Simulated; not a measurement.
# LaHg (210): surface energy and levels

This session takes LaHg and sets out to cut the (210) surface, relax it and get its surface energy and levels.

Method: DFT PBE, scalar-relativistic, plane waves, PAW.

2 further runs of the same task are left out: 2 set aside as unsound or not needed.

## Step 1: The starting structure

Symmetry: Pm-3m, No. 221, cubic system. The conventional cell has a = 3.915 Å, b = 3.915 Å, c = 3.915 Å, α = 90.00°, β = 90.00°, γ = 90.00°. Around La (site symmetry m-3m) lie 8 Hg at 3.39 Å. Around Hg (site symmetry m-3m) lie 8 La at 3.39 Å.

Coordinates:

```cif
data_structure
_symmetry_space_group_name_H-M 'P 1'
_symmetry_Int_Tables_number 1
_cell_length_a 3.9148
_cell_length_b 3.9148
_cell_length_c 3.9148
_cell_angle_alpha 90.000
_cell_angle_beta 90.000
_cell_angle_gamma 90.000
_cell_volume 60.00
loop_
_atom_site_label
_atom_site_type_symbol
_atom_site_fract_x
_atom_site_fract_y
_atom_site_fract_z
_atom_site_occupancy
La1 La 0.00000 0.00000 0.00000 1
Hg1 Hg 0.50000 0.50000 0.50000 1
```

This cell was relaxed beforehand with the same method: volume 30.00 Å³/atom, gap on the mesh none (metal).

## Step 2: The bulk in the cell of the plane

Input file input.yaml:

```yaml
crystal:
  lattice:
    - [3.9147911323, 0.0, 0.0]
    - [0.0, 8.7537390896, 0.0]
    - [0.0, 3.5014956358, 1.7507478179]
  atoms:
    - { symbol: La, position: [0.0, 0.0, 0.0] }
    - { symbol: Hg, position: [0.5, 0.5, 0.5] }
basis:
  ecutwfc: 420
kpoints:
  mp_grid: { grid: [9, 4, 19] }
hamiltonian:
  xc: pbe
scf:
  occupations: { method: gaussian, width: 0.1 }
output:
  forces: true
  stress: true
  eigenvalues: true
```

Command:

```sh
$ dft run input.yaml --threads 4 --pin off --max-ram 10240MiB --backend cpu --events-out ev --progress --plain --runs-dir out
```

The program printed (excerpt; [...] marks lines left out):

```text
[...]
SCF converged after 6 iterations
Free energy (F): -20064.557075 eV
[...]
E sigma→0 (E₀):  -20064.548101 eV
Entropy (-TS):   -0.017949 eV (-8.974 meV/atom)
Fermi energy:    13.008987 eV
[...]
--- Forces (eV/Å), atoms counted from 1 ---
  atom   1  La     0.00000000     0.00000000    -0.00000000
  atom   2  Hg     0.00000000     0.00000000    -0.00000000
[...]
--- Stress (GPa, compression-positive) ---
        0.086650       0.000000       0.000000
        0.000000       0.041479       0.026000
        0.000000       0.026000       0.064184
  P = ⅓ Tr σ = 0.0641 GPa (0.641 kbar)
--- Band table (eV; the first three rows and the last of 195) ---
  k-point 0: bands = ["-102.2783", "-50.6947", "-50.6942", "-50.6917", "-20.2056", "-3.6612", "-3.6606", "-3.6583", "5.5453", "5.5493", "5.9216", "5.9238", "5.9247", "6.1550", "12.9514", "12.9542", "14.3163", "14.3167", "14.3176", "14.4116"]
[...]
```

It took 3.8 s on 4 threads of Arm Neoverse V1, shared host; peak memory 0.49 GiB.

The bulk reference has the slab's in-plane cell, mesh and smearing. Its energy with the smearing taken to zero: -10032.2741 eV/atom.

## Step 3: The (210) slab

Miller indices refer to the conventional cell of the relaxed bulk, Pm-3m (No. 221): a = 3.915 Å, b = 3.915 Å, c = 3.915 Å, α = 90.00°, β = 90.00°, γ = 90.00°.

Cut from the relaxed bulk: a (210) slab, 10.5 Å thick as cut, with 15 Å of vacuum; its outer planes are Hg (top) and Hg (bottom).

The slab as cut. Its planes from the bottom up:

```
plane  atoms per cell  height over the lowest (Å)
    1              Hg                        0.00
    2              La                        0.88
    3              Hg                        1.75
    4              La                        2.63
    5              Hg                        3.50
    6              La                        4.38
    7              Hg                        5.25
    8              La                        6.13
    9              Hg                        7.00
   10              La                        7.88
   11              Hg                        8.75
   12              La                        9.63
   13              Hg                       10.50
```

## Step 4: Single point on the unrelaxed (210) slab

A dipole layer in the vacuum cancels the field that periodic copies would set up if the slab's two faces differ.

Input file input.yaml:

```yaml
crystal:
  lattice:
    - [3.9147911323, 0.0, 0.0]
    - [0.0, 8.7537390896, 0.0]
    - [0.0, 0.0, 25.5044869075]
  atoms:
    - { symbol: Hg, position: [0.5, 0.7, 0.2940659041] }
    - { symbol: La, position: [0.0, 0.4, 0.3283882534] }
    - { symbol: Hg, position: [0.5, 0.1, 0.3627106027] }
    - { symbol: La, position: [0.0, 0.8, 0.397032952] }
    - { symbol: Hg, position: [0.5, 0.5, 0.4313553014] }
    - { symbol: La, position: [0.0, 0.2, 0.4656776507] }
    - { symbol: Hg, position: [0.5, 0.9, 0.5] }
    - { symbol: La, position: [0.0, 0.6, 0.5343223493] }
    - { symbol: Hg, position: [0.5, 0.3, 0.5686446986] }
    - { symbol: La, position: [0.0, 0.0, 0.602967048] }
    - { symbol: Hg, position: [0.5, 0.7, 0.6372893973] }
    - { symbol: La, position: [0.0, 0.4, 0.6716117466] }
    - { symbol: Hg, position: [0.5, 0.1, 0.7059340959] }
basis:
  ecutwfc: 420
kpoints:
  mp_grid: { grid: [9, 4, 1] }
hamiltonian:
  xc: pbe
scf:
  occupations: { method: gaussian, width: 0.1 }
output:
  forces: true
  eigenvalues: true
  write_density: true
  write_potential: true
  elf: true
  volumetric_format: npy
efield:
  axis: 3
  dipole_correction: true
  ramp_width: 0.04
```

Command:

```sh
$ dft run input.yaml --threads 4 --pin off --max-ram 10240MiB --backend cpu --events-out ev --progress --plain --runs-dir out
```

The program printed (excerpt; [...] marks lines left out):

```text
Warning: RAYON_NUM_THREADS=4 ignored (pool sized by the plan → 4); use --threads N
[...]
Pseudopotentials: kind: paw
Pseudopotential: Hg, paw, valence charge 20, recommended cutoff 420 eV (normal), Hg.paw
Pseudopotential: La, paw, valence charge 11, recommended cutoff 420 eV (normal), La.paw
Functional definition: PBE
[...]
Crystal: 13 atoms, lattice volume = 874.015 Å³
Basis set: ecut = 420 eV, 17089 PW (Γ), exchange–correlation on 54×120×360 points (8 copies of the dense FFT grid, shifted against one another)
Bands: 124, of which v1, the nominal top of the filled ones, is band 103 counted from 1 (102 counted from 0)
Symmetry: 2 space group operations
k-points: 15 of 36 (time reversal used)
[...]
SCF iter   1: F=—  HF=-134198.113943 eV  |F-HF|=—  |Δ(HF+E_count)|=         —  Δρ=3.13e-3  dr2=6.93e-1  ethr=1.77e-3  p=0.000 e·Å  D=5.32e-14 V/Å  ΔV_dip=-0.00 eV  dr2_dipole=1.43e-6  V_vac-E_F(+/−)=3.20/3.20 eV  ⟨swp⟩=11.3  Hψ=9506  notcnv=0
[...]
WARN: The output density's exchange-correlation potential varies sharply where the density is thin. Do not read a vacuum level from v_tot or v_xc, or from such a field of the output density. On a cell that repeats whose density bears no net charge and no dipole along the vacuum's axis use [...]
SCF converged after 9 iterations
Free energy (F): -134198.049046 eV
[...]
E sigma→0 (E₀):  -134197.996505 eV
Entropy (-TS):   -0.105081 eV (-8.083 meV/atom)
Fermi energy:    3.905210 eV
Dipole field:    D = 0.000001 V/Å  (p = 0.000003 e·Å, saw-weighted, corrected)
Work function:   Φ+ = 3.4266 eV   Φ− = 3.4266 eV
Levels:          The Fermi level and band energies are counted from a zero that moves with the ramp; work functions are not
[...]
--- Forces (eV/Å), atoms counted from 1 ---
  atom   1  Hg     0.00000000    -0.06166318     0.14549189
  atom   2  La     0.00000000     0.02888695     0.28234001
  atom   3  Hg     0.00000000     0.04617899     0.00774955
  atom   4  La     0.00000000     0.04904275    -0.11754788
  atom   5  Hg     0.00000000     0.00426203    -0.19040827
  atom   6  La     0.00000000     0.02365915     0.00902896
  atom   7  Hg     0.00000000     0.00000006    -0.00000011
  atom   8  La     0.00000000    -0.02365928    -0.00902927
[...]
--- Band table (eV; the first three rows and the last of 15) ---
[...]
```

Run time: 93 s. Hardware: 4 threads of Arm Neoverse V1, shared host; peak memory 2.8 GiB.

Read from this run: work function 3.43 eV.

Density in a lattice plane of the grid's cell (edges 8.75 and 25.50 Å, at 0.500 of the third edge), which holds Hg.

Ten even steps from '0' (0.00 e/Å³) to '9' (14.66 e/Å³):
```
00000000
00000000
00000000
00000000
00000000
09000000
00000240
00000000
00310000
10000009
00005000
00001000
07000000
00000350
00000000
00000000
00000000
00000000
00000000
00000000
```
Columns run along the first of these edges and rows up along the second, over one cell in 8 and 20 even steps from the bottom left corner. Atoms in the plane (fractional): Hg at (0.70, 0.29), Hg at (0.10, 0.36), Hg at (0.50, 0.43), Hg at (0.90, 0.50), Hg at (0.30, 0.57), Hg at (0.70, 0.64), Hg at (0.10, 0.71).

ELF in the same plane.

Values, 12 rows by 6 columns:
```
0.00 0.00 0.00 0.00 0.00 0.00
0.01 0.02 0.01 0.00 0.00 0.00
0.33 0.32 0.30 0.20 0.08 0.04
0.31 0.31 0.19 0.32 0.45 0.30
0.14 0.32 0.54 0.27 0.31 0.30
0.41 0.23 0.30 0.31 0.25 0.51
0.28 0.30 0.29 0.60 0.31 0.16
0.33 0.39 0.25 0.22 0.34 0.26
0.02 0.11 0.22 0.32 0.33 0.29
0.00 0.00 0.01 0.02 0.02 0.01
0.00 0.00 0.00 0.00 0.00 0.00
0.00 0.00 0.00 0.00 0.00 0.00
```
Columns run along the first of these edges and rows up along the second, over one cell in 6 and 12 even steps from the bottom left corner. Atoms in the plane (fractional): Hg at (0.70, 0.29), Hg at (0.10, 0.36), Hg at (0.50, 0.43), Hg at (0.90, 0.50), Hg at (0.30, 0.57), Hg at (0.70, 0.64), Hg at (0.10, 0.71).

Both are smooth fields of the valence electrons: close to the nuclei they are not physical.

[end of part 1 of 2]
